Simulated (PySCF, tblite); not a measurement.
# C4H6Cl2GaN: geometry, infrared bands and NMR shifts

Aim: predict the infrared bands and NMR shifts of C4H6Cl2GaN (`C#[C][Ga@@-]([NH3+])([Cl])/[CH]=C\Cl`).

Programs: tblite 0.8.0 and PySCF 2.14.0, with density-fitted response routines of our own. Each step states its level of theory. These are calculated values for one molecule in the gas phase, unless marked as measured. Atoms are numbered from 0 throughout.

## Step 1: Starting geometry

14 atoms, charge 0, multiplicity 1; geometry from: force field or distance geometry start.

Bonds of the start (Å): C0–C1 1.20, C1–Ga2 1.94, Ga2–N3 1.94, Ga2–Cl4 2.21, Ga2–C5 1.95, C5–C6 1.33, C6–Cl7 1.75, C0–H8 1.08, N3–H9 1.03, N3–H10 1.04, N3–H11 1.02, C5–H12 1.09, C6–H13 1.11.

## Step 2: Relaxing the molecule with GFN2-xTB

What the job is given:

```
{"job": {"kind": "relax", "xc": "GFN2-xTB", "basis": "xTB"}, "charge": 0, "multiplicity": 1}
C     -2.327700    -1.767200     0.326500
C     -1.474800    -0.932600     0.414900
Ga    -0.084900     0.409800     0.601500
N     -0.586000     2.024700    -0.355100
Cl     0.097200     0.966600     2.730500
C      1.638700    -0.158100    -0.105200
C      1.885300    -1.351500    -0.632400
Cl     0.661100    -2.599200    -0.762800
H     -3.106500    -2.506400     0.259100
H     -0.925300     1.819700    -1.310300
H     -1.351900     2.459800     0.205900
H      0.208100     2.668900    -0.343900
H      2.463400     0.549400    -0.050500
H      2.902600    -1.584400    -1.000200
```

Command:

```bash
> OMP_NUM_THREADS=1 python probes_run.py task.json out
```

This one command runs all jobs of the session in turn.

Standard output:

```text
step      E/eV     max force
  0    -674.18374    2.518
  1    -674.30956    3.212
  2    -674.48459    1.650
  3    -674.56919    0.660
  4    -674.62849    0.551
  5    -674.66345    0.517
  6    -674.69721    0.600
  7    -674.71772    0.492
  8    -674.73046    0.330
  9    -674.73849    0.246
 10    -674.74493    0.249
 11    -674.75018    0.199
 12    -674.75490    0.212
 13    -674.75860    0.252
 14    -674.76191    0.207
 15    -674.76487    0.129
 16    -674.76774    0.151
 17    -674.77080    0.142
 18    -674.77396    0.199
 19    -674.77710    0.177
 20    -674.78015    0.138
 21    -674.78328    0.176
 22    -674.78729    0.240
 23    -674.79317    0.291
 24    -674.80111    0.360
 25    -674.81061    0.312
 26    -674.82029    0.243
 27    -674.82831    0.241
 28    -674.83661    0.270
 29    -674.84732    0.355
 30    -674.85867    0.457
 31    -674.84659    1.348
 32    -674.87500    0.314
 33    -674.88160    0.358
 34    -674.90607    0.453
 35    -674.91614    0.393
 36    -674.93248    0.290
 37    -674.94062    0.292
 38    -674.95236    0.292
 39    -674.96451    0.359
 40    -674.97212    0.250
 41    -674.97780    0.323
 42    -674.98267    0.198
 43    -674.98813    0.161
 44    -674.99365    0.275
 45    -675.00286    0.197
 46    -675.01092    0.271
 47    -675.01842    0.215
 48    -675.02553    0.248
 49    -675.03099    0.345
 50    -675.03488    0.150
 51    -675.03677    0.179
 52    -675.03918    0.101
 53    -675.04068    0.092
 54    -675.04229    0.113
 55    -675.04516    0.180
 56    -675.04904    0.233
 57    -675.05392    0.209
 58    -675.05827    0.147
 59    -675.06150    0.129
 60    -675.06435    0.125
 61    -675.06723    0.138
 62    -675.06973    0.113
 63    -675.07200    0.127
 64    -675.07475    0.155
 65    -675.07815    0.236
 66    -675.08154    0.188
 67    -675.08375    0.229
 68    -675.08495    0.161
 69    -675.08581    0.103
 70    -675.08733    0.076
 71    -675.08852    0.067
 72    -675.08993    0.078
 73    -675.09114    0.083
 74    -675.09274    0.116
 75    -675.09440    0.097
 76    -675.09580    0.094
 77    -675.09682    0.102
 78    -675.09786    0.108
 79    -675.09897    0.101
 80    -675.10030    0.067
 81    -675.10113    0.119
 82    -675.10145    0.060
 83    -675.10168    0.124
 84    -675.10198    0.078
 85    -675.10252    0.040
 86    -675.10281    0.044
 87    -675.10303    0.051
 88    -675.10319    0.041
 89    -675.10338    0.037
 90    -675.10361    0.036
 91    -675.10382    0.025
 92    -675.10395    0.022
 93    -675.10401    0.019
 94    -675.10405    0.018
 95    -675.10410    0.016
 96    -675.10415    0.021
 97    -675.10421    0.019
 98    -675.10426    0.019
 99    -675.10431    0.020
100    -675.10437    0.021
101    -675.10444    0.021
102    -675.10450    0.016
103    -675.10453    0.009
```

Along the way: (not every step is listed)

```csv
step,energy from step 0 (eV),largest force (eV/Å)
0,0.0000,2.5181
1,-0.1258,3.2117
2,-0.3009,1.6503
3,-0.3855,0.6602
4,-0.4448,0.5506
5,-0.4797,0.5169
6,-0.5135,0.6002
7,-0.5340,0.4921
8,-0.5467,0.3302
17,-0.5871,0.1420
26,-0.6366,0.2433
35,-0.7324,0.3927
44,-0.8099,0.2754
53,-0.8569,0.0922
62,-0.8860,0.1135
71,-0.9048,0.0666
80,-0.9166,0.0674
89,-0.9196,0.0372
98,-0.9205,0.0190
99,-0.9206,0.0198
100,-0.9206,0.0209
101,-0.9207,0.0208
102,-0.9208,0.0163
103,-0.9208,0.0091
```

Distances of close pairs at the start and the end, largest changes first:

```csv
bond,before (Å),after (Å),change (Å)
Ga2–Cl7,3.387,2.641,-0.746
Ga2–N3,1.943,2.242,+0.299
Ga2–Cl4,2.208,2.102,-0.106
Ga2–C5,1.947,2.031,+0.084
N3–H10,1.044,1.018,-0.026
C6–H13,1.107,1.081,-0.025
C1–Ga2,1.941,1.965,+0.024
C0–H8,1.076,1.055,-0.021
```

The next job starts from the end point, and lists it.

## Step 3: Vibrational analysis with GFN2-xTB

What the job is given:

```
{"job": {"kind": "ir", "xc": "GFN2-xTB", "basis": "xTB"}, "charge": 0, "multiplicity": 1}
C     -2.617132    -1.521562     0.004903
C     -1.591471    -0.916998     0.199420
Ga     0.091586     0.005116     0.621390
N     -0.691986     1.983349    -0.084218
Cl     0.404121     0.642192     2.600348
C      1.661353    -0.131426    -0.660490
C      2.186438    -1.326199    -0.446455
Cl     1.389280    -2.290925     0.756729
H     -3.515200    -2.041987    -0.184900
H     -0.988090     1.971827    -1.057154
H     -1.502253     2.201762     0.492392
H     -0.007523     2.726135     0.041705
H      2.138530     0.501683    -1.401092
H      3.041669    -1.803441    -0.904743
```

Standard output:

```text
mode    cm-1     km/mol
  1      61.0      0.99
  2      64.4      0.76
  3      78.5      3.73
  4      86.3      3.05
  5      96.1      0.67
  6     107.3      3.06
  7     116.5      6.65
  8     155.7     21.20
  9     218.1     21.45
 10     225.0     39.34
 11     270.9     21.54
 12     301.4     21.38
 13     332.3      4.83
 14     380.9      7.78
 15     398.5     57.43
 16     407.1    129.78
 17     448.4     92.90
 18     583.5     42.64
 19     673.0     31.05
 20     674.2     24.05
 21     708.5     37.99
 22     721.9     64.90
 23     879.2      0.09
 24    1074.3      7.43
 25    1204.0     23.69
 26    1209.8    272.10
 27    1484.5     40.41
 28    1492.9     40.26
 29    1599.6     52.15
 30    2152.3     13.38
 31    3002.7     44.25
 32    3033.3     40.09
 33    3318.0      4.50
 34    3363.9     38.73
 35    3380.6     11.44
 36    3394.1      7.35
```

Which atoms move in the most intense modes:

```csv
cm⁻¹,km/mol,atoms
398,57.4,"H11 40 %, N3 13 %, H9 12 %, H10 11 %"
407,129.8,"H10 39 %, H9 24 %, N3 12 %, Ga2 10 %"
448,92.9,"Ga2 31 %, C0 28 %, C1 25 %"
584,42.6,"C5 60 %, Cl7 18 %"
722,64.9,"H12 40 %, H13 38 %, C6 18 %"
1210,272.1,"H10 28 %, H11 27 %, H9 27 %, N3 15 %"
1600,52.1,"C5 49 %, C6 48 %"
3003,44.2,H12 87 %
```

## Step 4: NMR shieldings: PBE0/pcSseg-1

The job, as its differences from that of step 3:

```diff
@@ -1,2 +1,2 @@
-{"job": {"kind": "ir", "xc": "GFN2-xTB", "basis": "xTB"}, "charge": 0, "multiplicity": 1}
+{"job": {"kind": "nmr", "xc": "PBE0", "basis": "pcSseg-1"}, "charge": 0, "multiplicity": 1}
 C     -2.617132    -1.521562     0.004903
```

Level: GIAO PBE0/pcSseg-1 NMR shielding, non-relativistic, gas phase.

Standard output:

```text
coarse grid: 60720 points
cycle   1  E = -3054.8164821996  dE =  3.225e-01  |g| = 1.105e+00  |ddm| = 3.777e+00
cycle   2  E = -3054.7424216755  dE =  7.406e-02  |g| = 1.313e+00  |ddm| = 1.620e+00
cycle   3  E = -3054.9569321806  dE = -2.145e-01  |g| = 1.386e-01  |ddm| = 9.774e-01
cycle   4  E = -3054.9594715451  dE = -2.539e-03  |g| = 9.171e-02  |ddm| = 1.743e-01
cycle   5  E = -3054.9614235219  dE = -1.952e-03  |g| = 2.160e-02  |ddm| = 7.856e-02
cycle   6  E = -3054.9615201383  dE = -9.662e-05  |g| = 7.958e-03  |ddm| = 2.249e-02
cycle   7  E = -3054.9615339943  dE = -1.386e-05  |g| = 2.879e-03  |ddm| = 7.053e-03
cycle   8  E = -3054.9615359979  dE = -2.004e-06  |g| = 2.855e-04  |ddm| = 2.247e-03
final grid: 124840 points
cycle   9  E = -3054.9615671358  dE = -5.669e-08  |g| = 3.589e-04  |ddm| = 2.038e-03
cycle  10  E = -3054.9615670556  dE =  8.030e-08  |g| = 6.671e-04  |ddm| = 7.547e-04
cycle  11  E = -3054.9615671666  dE = -1.111e-07  |g| = 1.128e-04  |ddm| = 4.877e-04
cycle  12  E = -3054.9615671699  dE = -3.241e-09  |g| = 1.056e-05  |ddm| = 1.023e-04
cycle  13  E = -3054.9615671699  dE = -3.229e-11  |g| = 5.001e-06  |ddm| = 1.315e-05
converged SCF energy = -3054.9615671699

GIAO shielding tensors (ppm)
atom      isotropic    diamagn.    paramagn.     s11        s22        s33       span
  0 C       89.666     260.166    -170.500      2.523      5.846    260.629    258.106
  1 C       86.836     265.763    -178.928    -18.623    -11.442    290.572    309.195
  2 Ga    1564.233    2634.981   -1070.748   1328.492   1622.508   1741.700    413.208
  3 N      225.092     316.189     -91.097    217.569    225.474    232.232     14.663
  4 Cl     996.884    1148.415    -151.530    927.842   1017.211   1045.600    117.759
  5 C       31.137     258.798    -227.661    -81.977     41.699    133.687    215.665
  6 C       41.395     254.744    -213.349    -78.563     98.408    104.341    182.903
  7 Cl     630.795    1147.186    -516.391    442.530    512.481    937.373    494.843
  8 H       30.184      33.225      -3.041     24.390     24.598     41.565     17.174
  9 H       29.890      29.748       0.142     23.954     25.695     40.022     16.068
 10 H       29.707      28.530       1.176     24.099     26.990     38.031     13.932
 11 H       29.925      28.857       1.068     23.961     26.287     39.526     15.566
 12 H       24.995      31.221      -6.226     23.967     24.596     26.421      2.454
 13 H       24.940      28.533      -3.593     20.995     24.749     29.076      8.081
```

Run time: 71 s. Hardware: 1 thread of Arm Neoverse N1, shared host; peak memory 1 GiB.

Shifts follow as δ = σ(reference) − σ, with reference shieldings (ppm) from runs at the same level and on the same kind of geometry: ¹H TMS 31.72, ¹³C TMS 186.9, ¹⁵N NH3 267.7, ³⁵Cl HCl 950. The references are single molecules in the gas phase, so shifts against H2O, NH3, PH3, H3PO4 or CFCl3 are not on the usual liquid scales and can be off by tens of ppm. Atoms listed in one row are averaged.

```csv
atoms,environment,σ (ppm),δ (ppm)
C5,alkene CH,31.1,155.8
C6,alkene CH,41.4,145.5
C1,alkyne carbon,86.8,100.1
C0,terminal alkyne carbon,89.7,97.3
H13,hydrogen on an alkene CH,24.94,6.78
H12,hydrogen on an alkene CH,25.00,6.72
"H9, H10, H11",hydrogen on a donor nitrogen of a Lewis adduct,29.84,1.88
H8,hydrogen on a terminal alkyne carbon,30.18,1.53
Ga2,"Ga bonded to 2 C, Cl, N",1564,–
N3,donor nitrogen of a Lewis adduct,225.1,42.6
Cl7,chlorine bonded to C,631,319
Cl4,chlorine bonded to Ga,997,-47
```

The run also stored atomic charges by several schemes (e):

```csv
atoms,Mulliken,IAO,Hirshfeld,ESP fit
C0,-0.30,-0.23,-0.13,-0.41
C1,-0.23,-0.32,-0.22,-0.19
Ga2,1.18,0.67,0.35,0.66
N3,-0.49,-0.60,-0.18,-0.97
Cl4,-0.44,-0.35,-0.25,-0.33
C5,-0.50,-0.44,-0.19,-0.38
C6,-0.08,-0.15,-0.04,-0.23
Cl7,-0.08,0.05,0.04,-0.02
```

Mayer bond orders: C0–C1 2.70, C1–Ga2 0.70, Ga2–N3 0.27, Ga2–Cl4 0.89, Ga2–C5 0.67, C5–C6 1.89, C6–Cl7 0.95.

## Step 5: What came out

| quantity | value |
| --- | --- |
| strongest single infrared mode (GFN2-xTB) | 1210 cm⁻¹, 272 km/mol |
| zero-point energy (GFN2-xTB) | 53.9 kcal/mol |
| ¹³C shifts against TMS (PBE0/pcSseg-1) | 155.8, 145.5, 100.1, 97.3 ppm |
| ¹H shifts against TMS (PBE0/pcSseg-1, means over atoms taken as alike) | 6.78, 6.72, 1.88, 1.53 ppm |
| ¹⁵N shifts against NH3 (PBE0/pcSseg-1) | 42.6 ppm |
| ³⁵Cl shifts against HCl (PBE0/pcSseg-1) | 319, -47 ppm |
| shieldings of Ga (PBE0/pcSseg-1) | Ga2 1564.2 ppm |

**Reading.** Over 103 steps the energy fell by 0.921 eV; of the close pairs, Ga2–Cl7 changed most, 3.387 to 2.641 Å. All 36 modes are real, so the xTB geometry is a minimum. The strongest single mode, at 1210 cm⁻¹, moves mainly H10, H11 and H9. GFN2-xTB is a fitted tight-binding method: band positions and strengths are rough. Its intensities can rank the bands wrongly. At PBE0/pcSseg-1: The widest tensor belongs to Cl7: span 495 ppm, with a paramagnetic part of -516 ppm. Spin-orbit coupling is left out, which matters for shieldings and couplings at and beside the heavy atoms.
